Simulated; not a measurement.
# CsC2: a trial structure relaxed, part 2 of 3

Where does CsC2 go from the start given, quartz type (P3_121, No. 152)?

DFT PBE, scalar-relativistic, plane waves, PAW. The steps go on from the part before.

## (3) Rough relaxation on the coarse mesh

The input, input.yaml:

```yaml
crystal:
  lattice:
    - [6.1958014546, 0.0, 0.0]
    - [-3.0979007273, 5.3657214564, 0.0]
    - [0.0, 0.0, 6.8162660598]
  atoms:
    - { symbol: Cs, position: [0.465, 0.0, 0.3333333333] }
    - { symbol: Cs, position: [0.0, 0.465, 0.6666666667] }
    - { symbol: Cs, position: [0.535, 0.535, 0.0] }
    - { symbol: C, position: [0.415, 0.272, 0.213] }
    - { symbol: C, position: [0.728, 0.143, 0.5463333333] }
    - { symbol: C, position: [0.857, 0.585, 0.8796666667] }
    - { symbol: C, position: [0.272, 0.415, 0.787] }
    - { symbol: C, position: [0.143, 0.728, 0.4536666667] }
    - { symbol: C, position: [0.585, 0.857, 0.1203333333] }
basis:
  ecutwfc: 420
kpoints:
  mp_grid: { grid: [3, 3, 4] }
hamiltonian:
  xc: pbe
scf:
  occupations: { method: gaussian, width: 0.1 }
  lower_state_search: "off"
output:
  forces: true
  stress: true
  eigenvalues: true
relax:
  adjacent_minimum: "off"
  f_tol: 0.04
  max_steps: 70
  cell: { stress_tol: 0.4 }
```

On the command line:

```sh
$ dft run input.yaml --threads 1 --pin off --max-ram 2560MiB --backend cpu --events-out ev --progress --plain --runs-dir out
```

Standard output:

```text
Warning: RAYON_NUM_THREADS=1 ignored (pool sized by the plan → 1); use --threads N
Engine: dft, aarch64-unknown-linux-gnu
Pseudopotentials: kind: paw
Pseudopotential: Cs, paw, valence charge 9, recommended cutoff 420 eV (normal), Cs.paw
Pseudopotential: C, paw, valence charge 4, recommended cutoff 420 eV (normal), C.paw
Functional definition: PBE
  parameter kappa = 0.804
  parameter beta = 0.06672455060314922
  exchange = pbe_x(kappa = kappa, mu = beta*pi^2/3)
  correlation = pbe_c(beta = beta)
Crystal: 9 atoms, lattice volume = 226.606 Å³
Basis set: ecut = 420 eV, 4445 PW (Γ), exchange–correlation on 90×90×96 points (8 copies of the dense FFT grid, shifted against one another)
Bands: 35, of which v1, the nominal top of the filled ones, is band 26 counted from 1 (25 counted from 0)
Symmetry: 6 space group operations
Space group: P3121 (ITA 152), of the structure as read, at distance tolerance 6.1e-5 Å
k-points: 10 of 36 (time reversal used)
Non-local potential: Cs, projectors of the file, l = 0: 3, l = 1: 2, l = 2: 2, l = 3: 2
Non-local potential: C, projectors of the file, l = 0: 2, l = 1: 2, l = 2: 1
PAW form: soft (Blöchl's): semilocal exchange-correlation on the pseudo side does not see the compensation charge
PAW one-centre angular grid: Cs, 194 points (default); XC on 64 Gauss nodes
PAW one-centre angular grid: C, 110 points (default); XC on 64 Gauss nodes
Initial density: superposition of atomic densities (neutral atoms: chi_scale 0, normalization atom), corrected by the library's trained network
Initial wavefunctions: pseudopotential atomic-orbital guess
Functional: x = pbe(κ = 0.804, μ = 0.2195149727645171), c = pbe(β = 0.06672455060314922)
SCF iter   1: F=—  HF=-18471.613025 eV  |F-HF|=—  |Δ(HF+E_count)|=         —  Δρ=4.45e-2  dr2=6.57e0  ethr=1.77e-3  ⟨swp⟩=8.1  Hψ=1840  notcnv=0
preconditioner: auto → LDOS  [metal: Δε(μ)=0.017 eV  Ē_g=8.457 eV  σ=0.100 eV  W_gap=0.10  n_scr=28 (ndim 8)  ℏωp=16.5 eV  f_vac=0.187  D(μ)=9.53/eV (n_scr^D=82)  β→1.0]
SCF iter   2: F=—  HF=-18469.596586 eV  |F-HF|=—  |Δ(HF+E_count)|=    2.02e0  Δρ=1.54e-2  dr2=4.52e-1  ethr=1.77e-3  ⟨swp⟩=3.0  Hψ=803  notcnv=0  defer=31
SCF iter   3: F=—  HF=-18469.635339 eV  |F-HF|=—  |Δ(HF+E_count)|=   3.88e-2  Δρ=5.20e-3  dr2=6.22e-2  ethr=8.87e-4  ⟨swp⟩=2.5  Hψ=571  notcnv=0  defer=31
SCF iter   4: F=—  HF=-18469.624701 eV  |F-HF|=—  |Δ(HF+E_count)|=   1.06e-2  Δρ=1.78e-3  dr2=8.00e-3  ethr=1.22e-4  ⟨swp⟩=2.0  Hψ=606  notcnv=0  defer=31
SCF iter   5: F=—  HF=-18469.623005 eV  |F-HF|=—  |Δ(HF+E_count)|=   1.70e-3  Δρ=3.71e-4  dr2=3.26e-4  ethr=1.57e-5  ⟨swp⟩=2.0  Hψ=534  notcnv=0  defer=31
SCF iter   6: F=—  HF=-18469.623006 eV  |F-HF|=—  |Δ(HF+E_count)|=   1.40e-6  Δρ=1.20e-4  dr2=3.09e-5  ethr=6.39e-7  ⟨swp⟩=2.0  Hψ=534  notcnv=0  defer=31
SCF iter   7: F=—  HF=-18469.623126 eV  |F-HF|=—  |Δ(HF+E_count)|=   1.19e-4  Δρ=3.50e-5  dr2=2.68e-6  ethr=6.06e-8  ⟨swp⟩=3.0  Hψ=635  notcnv=0  defer=31
SCF iter   8: F=-18469.623126 eV  HF=-18469.623126 eV  |F-HF|=2.63e-8  |Δ(HF+E_count)|=   5.46e-7  Δρ=6.23e-6  dr2=8.03e-8  ethr=1.96e-10  ⟨swp⟩=11.0  Hψ=1894  notcnv=0
SCF 1 converged in 8 iterations: F = -18469.623126 eV  dr2 = 8.03e-8
relax step   1: F+E_penalty+E_count = -18469.62312607 eV  Δ(F+E_penalty+E_count) = +0.000e0 eV  max|allowed force component| = 1.361e0 eV/Å  Δτ_max = 0.0000 Å  P = +14.986 GPa  Ω = 226.606 Å³  (8 SCF iters, dr2 threshold 1.00e-7 eV, accepted)
[... from here on, the SCF cycles and remarks between the steps are left out ...]
relax step   2: F+E_penalty+E_count = -18472.39462096 eV  Δ(F+E_penalty+E_count) = -2.771e0 eV  max|allowed force component| = 8.237e-1 eV/Å  Δτ_max = 0.0804 Å  P = +7.771 GPa  Ω = 257.959 Å³  energy of the carried Pulay correction = -2.224e-2 eV  (7 SCF iters, dr2 threshold 9.00e-7 eV, accepted)
relax step   3: F+E_penalty+E_count = -18474.26526595 eV  Δ(F+E_penalty+E_count) = -1.871e0 eV  max|allowed force component| = 6.267e-1 eV/Å  Δτ_max = 0.1946 Å  P = +2.011 GPa  Ω = 288.854 Å³  energy of the carried Pulay correction = -4.153e-2 eV  (8 SCF iters, dr2 threshold 9.00e-7 eV, accepted)
relax step   4: F+E_penalty+E_count = -18475.14877487 eV  Δ(F+E_penalty+E_count) = -8.835e-1 eV  max|allowed force component| = 8.571e-1 eV/Å  Δτ_max = 0.1954 Å  P = +0.416 GPa  Ω = 299.998 Å³  energy of the carried Pulay correction = -4.794e-2 eV  (7 SCF iters, dr2 threshold 9.00e-7 eV, accepted)
relax step   5: F+E_penalty+E_count = -18476.69425993 eV  Δ(F+E_penalty+E_count) = -1.545e0 eV  max|allowed force component| = 1.060e0 eV/Å  Δτ_max = 0.1953 Å  P = -0.778 GPa  Ω = 305.690 Å³  energy of the carried Pulay correction = -5.112e-2 eV  (7 SCF iters, dr2 threshold 9.00e-7 eV, accepted)
relax step   6: F+E_penalty+E_count = -18479.51791399 eV  Δ(F+E_penalty+E_count) = -2.824e0 eV  max|allowed force component| = 2.453e0 eV/Å  Δτ_max = 0.1950 Å  P = -1.770 GPa  Ω = 307.650 Å³  energy of the carried Pulay correction = -5.219e-2 eV  (7 SCF iters, dr2 threshold 9.00e-7 eV, accepted)
relax step   7: F+E_penalty+E_count = -18485.27128091 eV  Δ(F+E_penalty+E_count) = -5.753e0 eV  max|allowed force component| = 5.530e0 eV/Å  Δτ_max = 0.1948 Å  P = -2.207 GPa  Ω = 301.468 Å³  energy of the carried Pulay correction = -4.877e-2 eV  (7 SCF iters, dr2 threshold 9.00e-7 eV, accepted)
relax step   8: F+E_penalty+E_count = -18494.88583434 eV  Δ(F+E_penalty+E_count) = -9.615e0 eV  max|allowed force component| = 8.134e0 eV/Å  Δτ_max = 0.1925 Å  P = -2.397 GPa  Ω = 297.257 Å³  energy of the carried Pulay correction = -4.639e-2 eV  (9 SCF iters, dr2 threshold 9.00e-7 eV, accepted)
relax step   9: F+E_penalty+E_count = -18502.12306504 eV  Δ(F+E_penalty+E_count) = -7.237e0 eV  max|allowed force component| = 2.608e0 eV/Å  Δτ_max = 0.1950 Å  P = +6.319 GPa  Ω = 293.818 Å³  energy of the carried Pulay correction = -4.442e-2 eV  (11 SCF iters, dr2 threshold 9.00e-7 eV, accepted)
relax step  10: F+E_penalty+E_count = -18502.82939063 eV  Δ(F+E_penalty+E_count) = -7.063e-1 eV  max|allowed force component| = 4.676e0 eV/Å  Δτ_max = 0.1944 Å  P = -1.589 GPa  Ω = 313.346 Å³  energy of the carried Pulay correction = -5.528e-2 eV  (11 SCF iters, dr2 threshold 9.00e-7 eV, accepted)
relax step  11: F+E_penalty+E_count = -18503.35817697 eV  Δ(F+E_penalty+E_count) = -5.288e-1 eV  max|allowed force component| = 3.255e0 eV/Å  Δτ_max = 0.1653 Å  P = +1.689 GPa  Ω = 340.182 Å³  energy of the carried Pulay correction = -6.902e-2 eV  (9 SCF iters, dr2 threshold 9.00e-7 eV, accepted)
relax step  12: F+E_penalty+E_count = -18503.84006258 eV  Δ(F+E_penalty+E_count) = -4.819e-1 eV  max|allowed force component| = 1.093e0 eV/Å  Δτ_max = 0.2000 Å  P = -0.043 GPa  Ω = 325.052 Å³  energy of the carried Pulay correction = -6.143e-2 eV  (9 SCF iters, dr2 threshold 9.00e-7 eV, accepted)
relax step  13: F+E_penalty+E_count = -18504.22095389 eV  Δ(F+E_penalty+E_count) = -3.809e-1 eV  max|allowed force component| = 2.988e0 eV/Å  Δτ_max = 0.1955 Å  P = -1.886 GPa  Ω = 320.197 Å³  energy of the carried Pulay correction = -5.891e-2 eV  (7 SCF iters, dr2 threshold 9.00e-7 eV, accepted)
relax step  14: F+E_penalty+E_count = -18505.10594296 eV  Δ(F+E_penalty+E_count) = -8.850e-1 eV  max|allowed force component| = 1.190e0 eV/Å  Δτ_max = 0.1953 Å  P = +0.343 GPa  Ω = 315.099 Å³  energy of the carried Pulay correction = -5.622e-2 eV  (7 SCF iters, dr2 threshold 9.00e-7 eV, accepted)
relax step  15: F+E_penalty+E_count = -18505.98182474 eV  Δ(F+E_penalty+E_count) = -8.759e-1 eV  max|allowed force component| = 1.585e0 eV/Å  Δτ_max = 0.1942 Å  P = -2.820 GPa  Ω = 311.949 Å³  energy of the carried Pulay correction = -5.453e-2 eV  (7 SCF iters, dr2 threshold 9.00e-7 eV, accepted)
relax step  16: F+E_penalty+E_count = -18506.90034867 eV  Δ(F+E_penalty+E_count) = -9.185e-1 eV  max|allowed force component| = 6.149e-1 eV/Å  Δτ_max = 0.1924 Å  P = -2.002 GPa  Ω = 305.972 Å³  energy of the carried Pulay correction = -5.127e-2 eV  (7 SCF iters, dr2 threshold 9.00e-7 eV, accepted)
relax step  17: F+E_penalty+E_count = -18507.43762819 eV  Δ(F+E_penalty+E_count) = -5.373e-1 eV  max|allowed force component| = 1.162e0 eV/Å  Δτ_max = 0.1947 Å  P = -1.855 GPa  Ω = 294.570 Å³  energy of the carried Pulay correction = -4.485e-2 eV  (7 SCF iters, dr2 threshold 9.00e-7 eV, accepted)
relax step  18: F+E_penalty+E_count = -18508.56962450 eV  Δ(F+E_penalty+E_count) = -1.132e0 eV  max|allowed force component| = 4.782e0 eV/Å  Δτ_max = 0.1534 Å  P = -0.837 GPa  Ω = 283.634 Å³  energy of the carried Pulay correction = -3.843e-2 eV  (7 SCF iters, dr2 threshold 9.00e-7 eV, accepted)
relax step  19: F+E_penalty+E_count = -18511.52551390 eV  Δ(F+E_penalty+E_count) = -2.956e0 eV  max|allowed force component| = 4.803e0 eV/Å  Δτ_max = 0.1649 Å  P = -2.907 GPa  Ω = 266.355 Å³  energy of the carried Pulay correction = -2.772e-2 eV  (7 SCF iters, dr2 threshold 9.00e-7 eV, accepted)
relax step  20: F+E_penalty+E_count = -18513.24614584 eV  Δ(F+E_penalty+E_count) = -1.721e0 eV  max|allowed force component| = 1.535e0 eV/Å  Δτ_max = 0.1933 Å  P = +3.495 GPa  Ω = 250.353 Å³  energy of the carried Pulay correction = -1.711e-2 eV  (8 SCF iters, dr2 threshold 9.00e-7 eV, accepted)
relax step  21: F+E_penalty+E_count = -18513.34862174 eV  Δ(F+E_penalty+E_count) = -1.025e-1 eV  max|allowed force component| = 6.999e-1 eV/Å  Δτ_max = 0.1037 Å  P = -2.466 GPa  Ω = 256.662 Å³  energy of the carried Pulay correction = -2.138e-2 eV  (7 SCF iters, dr2 threshold 9.00e-7 eV, accepted)
relax step  22: F+E_penalty+E_count = -18513.53248469 eV  Δ(F+E_penalty+E_count) = -1.839e-1 eV  max|allowed force component| = 2.921e-1 eV/Å  Δτ_max = 0.0498 Å  P = -0.298 GPa  Ω = 256.507 Å³  energy of the carried Pulay correction = -2.127e-2 eV  (7 SCF iters, dr2 threshold 9.00e-7 eV, accepted)
relax step  23: F+E_penalty+E_count = -18513.70103210 eV  Δ(F+E_penalty+E_count) = -1.685e-1 eV  max|allowed force component| = 5.440e-1 eV/Å  Δτ_max = 0.1599 Å  P = +0.588 GPa  Ω = 259.359 Å³  energy of the carried Pulay correction = -2.317e-2 eV  (7 SCF iters, dr2 threshold 9.00e-7 eV, accepted)
relax step  24: F+E_penalty+E_count = -18513.76803153 eV  Δ(F+E_penalty+E_count) = -6.700e-2 eV  max|allowed force component| = 3.505e-1 eV/Å  Δτ_max = 0.1820 Å  P = -0.668 GPa  Ω = 270.121 Å³  energy of the carried Pulay correction = -3.012e-2 eV  (6 SCF iters, dr2 threshold 9.00e-7 eV, accepted)
relax step  25: F+E_penalty+E_count = -18513.85752763 eV  Δ(F+E_penalty+E_count) = -8.950e-2 eV  max|allowed force component| = 2.169e-1 eV/Å  Δτ_max = 0.1639 Å  P = +0.087 GPa  Ω = 275.128 Å³  energy of the carried Pulay correction = -3.325e-2 eV  (7 SCF iters, dr2 threshold 9.00e-7 eV, accepted)
relax step  26: F+E_penalty+E_count = -18513.59853618 eV  Δ(F+E_penalty+E_count) = +2.590e-1 eV  max|allowed force component| = 2.299e0 eV/Å  Δτ_max = 0.1901 Å  P = -2.551 GPa  Ω = 288.529 Å³  energy of the carried Pulay correction = -4.134e-2 eV  (8 SCF iters, dr2 threshold 9.00e-7 eV, rejected (line search))
relax step  27: F+E_penalty+E_count = -18513.86576434 eV  Δ(F+E_penalty+E_count) = -8.237e-3 eV  max|allowed force component| = 2.613e-2 eV/Å  Δτ_max = 0.0206 Å  P = +0.226 GPa  Ω = 279.860 Å³  energy of the carried Pulay correction = -3.616e-2 eV  (9 SCF iters, accepted)
relax step  28: F+E_penalty+E_count = -18513.86736262 eV  Δ(F+E_penalty+E_count) = -1.598e-3 eV  max|allowed force component| = 1.462e-2 eV/Å  Δτ_max = 0.0519 Å  P = -0.121 GPa  Ω = 285.146 Å³  energy of the carried Pulay correction = -3.934e-2 eV  (7 SCF iters, dr2 threshold 5.06e-7 eV, accepted)
relax step  29: F+E_penalty+E_count = -18514.02202471 eV  Δ(F+E_penalty+E_count) = -1.547e-1 eV  max|allowed force component| = 1.296e-2 eV/Å  Δτ_max = 0.0000 Å  P = +0.451 GPa  Ω = 285.146 Å³  stress off target by 5.38e-1 GPa  SCF on the basis re-selected at this cell (its energy is not comparable with the rows above)  (6 SCF iters)
relax step  30: F+E_penalty+E_count = -18514.02931849 eV  Δ(F+E_penalty+E_count) = -7.294e-3 eV  max|allowed force component| = 1.893e-2 eV/Å  Δτ_max = 0.0164 Å  P = +0.216 GPa  Ω = 292.525 Å³  energy of the carried Pulay correction = -6.264e-3 eV  (6 SCF iters, dr2 threshold 7.23e-7 eV, accepted)
relax step  31: F+E_penalty+E_count = -18514.02270146 eV  Δ(F+E_penalty+E_count) = +6.617e-3 eV  max|allowed force component| = 7.270e-2 eV/Å  Δτ_max = 0.0276 Å  P = -0.126 GPa  Ω = 301.256 Å³  energy of the carried Pulay correction = -1.508e-2 eV  (8 SCF iters, accepted)
relax step  32: F+E_penalty+E_count = -18514.02608000 eV  Δ(F+E_penalty+E_count) = -3.379e-3 eV  max|allowed force component| = 1.415e-2 eV/Å  Δτ_max = 0.0320 Å  P = -0.020 GPa  Ω = 300.354 Å³  energy of the carried Pulay correction = -1.413e-2 eV  (6 SCF iters, dr2 threshold 3.30e-7 eV, accepted)
relax step  33: F+E_penalty+E_count = -18514.04165426 eV  Δ(F+E_penalty+E_count) = -1.557e-2 eV  max|allowed force component| = 1.442e-2 eV/Å  Δτ_max = 0.0000 Å  P = -0.005 GPa  Ω = 300.354 Å³  stress off target by 4.20e-2 GPa  SCF on the basis re-selected at this cell (its energy is not comparable with the rows above)  (5 SCF iters)
basis re-selected at this cell: Δ(F+E_penalty+E_count) = -1.557e-2 eV, ΔP = +0.014 GPa vs the last step (what re-selecting the basis moved, of the pressure what is left beyond the Pulay correction that the steps carried, after the strain that the cell walked since its last selection, with what the two solves' SCF thresholds leave and, on support functions, any second-order correction that the steps lacked; it is no measure of the basis error at this ecutwfc). This SCF's stress stands 4.20e-2 GPa from its target on what of the cell is left free (relax.cell.stress_tol is 4.00e-1 GPa) and its largest allowed force component is 1.44e-2 eV/Å (relax.f_tol is 4.00e-2 eV/Å): within both
SCF converged after 5 iterations
Free energy (F): -18514.041654 eV
Harris-Foulkes:  -18514.041654 eV  (|F-HF|=2.87e-10)
Internal energy: -18513.987811 eV  (E = F + TS)
E sigma→0 (E₀):  -18514.014732 eV
Entropy (-TS):   -0.053844 eV (-5.983 meV/atom)
Fermi energy:    4.629155 eV
--- Per-component energies (eV) ---
  E_band       = -332.156668
  E_kinetic    = 963.042001
  E_local      = -2601.239028  (includes V_loc(G=0)·N_el)
  E_nonlocal   = 255.290149
  E_hartree    = 941.335605
  E_xc         = -805.519736
  E_vxc        = -728.468732  (∫ρ·V_xc dr)
  E_paw        = -15796.566103  (= ΣΔE_a)
  E_vpaw       = -103.451520  (= ΣTr[D̂ρ^β])
  E_aug_tail   = 0.000046  (compensation charges beyond the density's cutoff)
  E_ewald      = -1470.330745
  E_smearing   = -0.053844  (= −TS)
  E_closure    = -0.000000  (closes the sum)
  Σ components = -18514.041654   (vs F -18514.041654, Δ=0.00e0)
--- Forces (eV/Å), atoms counted from 1 ---
  atom   1  Cs     0.00244878     0.00000000     0.00000000
  atom   2  Cs    -0.00122439     0.00212070    -0.00000000
  atom   3  Cs    -0.00122439    -0.00212070     0.00000000
  atom   4  C     -0.00115353     0.00365466     0.01442302
  atom   5  C     -0.00258827    -0.00282632     0.01442302
  atom   6  C      0.00374179    -0.00082835     0.01442302
  atom   7  C      0.00374179     0.00082835    -0.01442302
  atom   8  C     -0.00115353    -0.00365466    -0.01442302
  atom   9  C     -0.00258827     0.00282632    -0.01442302
  max |Σ_I F_I| component: 1.73e-18 eV/Å
--- Stress (GPa, compression-positive) ---
        0.012877      -0.000000       0.000000
       -0.000000       0.012877      -0.000000
        0.000000      -0.000000      -0.041971
  P = ⅓ Tr σ = -0.0054 GPa (-0.054 kbar)
--- Band table (eV; the first three rows and the last of 10) ---
  k-point 0: bands = ["-19.3710", "-19.2910", "-19.2910", "-12.7345", "-11.3454", "-11.3454", "-7.8303", "-7.8303", "-6.5351", "-6.3310", "-6.3310", "-6.2867", "-6.2867", "-6.0243", "-6.0243", "-5.9844", "-5.9609", "-5.3196", "-1.8313", "-1.8313", "0.0967", "0.2632", "0.2632", "0.4190", "3.5102", "5.0892", "5.0892", "6.4116", "6.4226", "6.4226", "6.7709", "6.7709", "6.7902", "6.8191", "6.8191"]
[... 3 lines left out ...]
--- Relaxed structure (31 steps of the walk, 30 accepted, 2 SCFs on fresh bases) ---
  F+E_penalty+E_count = -18514.04165426 eV   max|allowed force component| = 1.442e-2 eV/Å   (the final SCF, on the basis selected at the relaxed cell)
  cell:  # Å, volume = 300.3544 Å³
    - [6.653951834385794, -1.042228381409237e-33, -5.1166281603614406e-17]
    - [-3.326975917192897, 5.762491324136162, 2.3615933559719974e-17]
    - [-5.629021382614137e-17, -2.4990130527047637e-18, 7.8332867564092625]
  atoms:
    - { symbol: Cs, position: [0.49695493589555967, -2.810890764789939e-18, 0.33333333333333337] }
    - { symbol: Cs, position: [8.905106084085811e-17, 0.4969549358955598, 0.6666666666666669] }
    - { symbol: Cs, position: [0.5030450641044404, 0.5030450641044404, -1.3530339644296466e-18] }
    - { symbol: C, position: [0.000882324063944804, 0.0004380153731485782, 0.08340587195388684] }
    - { symbol: C, position: [0.9995619846268511, 0.00044430869079623535, 0.4167392052872202] }
    - { symbol: C, position: [0.9995556913092039, 0.9991176759360552, 0.750072538620554] }
    - { symbol: C, position: [0.00043801537314858347, 0.0008823240639447215, 0.9165941280461133] }
    - { symbol: C, position: [0.00044430869079631845, 0.9995619846268514, 0.5832607947127799] }
    - { symbol: C, position: [0.9991176759360552, 0.9995556913092041, 0.2499274613794467] }
```

Wall time 6.4 min (1 thread of Arm Neoverse V1, shared host); peak memory 0.45 GiB.

Step by step:

| step | E - E(step 1) (eV/cell) | largest force component (eV/Å) | pressure (GPa) | volume (Å³) |
| --- | --- | --- | --- | --- |
| 1 | 0.0000 | 1.3607 | 14.99 | 226.61 |
| 2 | -2.7715 | 0.8237 | 7.77 | 257.96 |
| 3 | -4.6421 | 0.6267 | 2.01 | 288.85 |
| 4 | -5.5256 | 0.8571 | 0.42 | 300.00 |
| 5 | -7.0711 | 1.0600 | -0.78 | 305.69 |
| 6 | -9.8948 | 2.4530 | -1.77 | 307.65 |
| 7 | -15.6482 | 5.5296 | -2.21 | 301.47 |
| 8 | -25.2627 | 8.1337 | -2.40 | 297.26 |
| 9 | -32.4999 | 2.6083 | 6.32 | 293.82 |
| 10 | -33.2063 | 4.6762 | -1.59 | 313.35 |
| 11 | -33.7351 | 3.2548 | 1.69 | 340.18 |
| 12 | -34.2169 | 1.0931 | -0.04 | 325.05 |
| 13 | -34.5978 | 2.9878 | -1.89 | 320.20 |
| 14 | -35.4828 | 1.1897 | 0.34 | 315.10 |
| 15 | -36.3587 | 1.5851 | -2.82 | 311.95 |
| 16 | -37.2772 | 0.6149 | -2.00 | 305.97 |
| 17 | -37.8145 | 1.1618 | -1.86 | 294.57 |
| 18 | -38.9465 | 4.7825 | -0.84 | 283.63 |
| 19 | -41.9024 | 4.8032 | -2.91 | 266.36 |
| 20 | -43.6230 | 1.5346 | 3.50 | 250.35 |
| 21 | -43.7255 | 0.6999 | -2.47 | 256.66 |
| 22 | -43.9094 | 0.2921 | -0.30 | 256.51 |
| 23 | -44.0779 | 0.5440 | 0.59 | 259.36 |
| 24 | -44.1449 | 0.3505 | -0.67 | 270.12 |
| 25 | -44.2344 | 0.2169 | 0.09 | 275.13 |
| 26 | -43.9754 | 2.2991 | -2.55 | 288.53 |
| 27 | -44.2426 | 0.0261 | 0.23 | 279.86 |
| 28 | -44.2442 | 0.0146 | -0.12 | 285.15 |
| 29 | -44.3989 | 0.0130 | 0.45 | 285.15 |
| 30 | -44.4062 | 0.0189 | 0.22 | 292.53 |
| 31 | -44.3996 | 0.0727 | -0.13 | 301.26 |
| 32 | -44.4030 | 0.0141 | -0.02 | 300.35 |
| 33 | -44.4185 | 0.0144 | -0.01 | 300.35 |

Step 1 is the start. Steps 29, 33 each repeat the geometry before them on a plane-wave basis chosen anew, so the energy can jump there without any move. Step 26 was tried and not accepted. The walk judges its steps with a correction for the finite basis (Pulay term) that this column leaves out, so accepted steps can climb here and lower ones be refused.

|  | before | after | change |
| --- | --- | --- | --- |
| a (Å) | 6.196 | 6.654 | +7.4 % |
| b (Å) | 6.196 | 6.654 | +7.4 % |
| c (Å) | 6.816 | 7.833 | +14.9 % |
| volume (Å³/atom) | 25.18 | 33.37 | +32.5 % |
| shortest distance (Å) | 2.026 | 1.304 | -35.6 % |
| space group (0.01 Å) | P3_121 | P3_121 | same |

The run keeps the 6 symmetry operations of the start, so it could not have lowered the symmetry.

(Continued in part 3 of 3.)
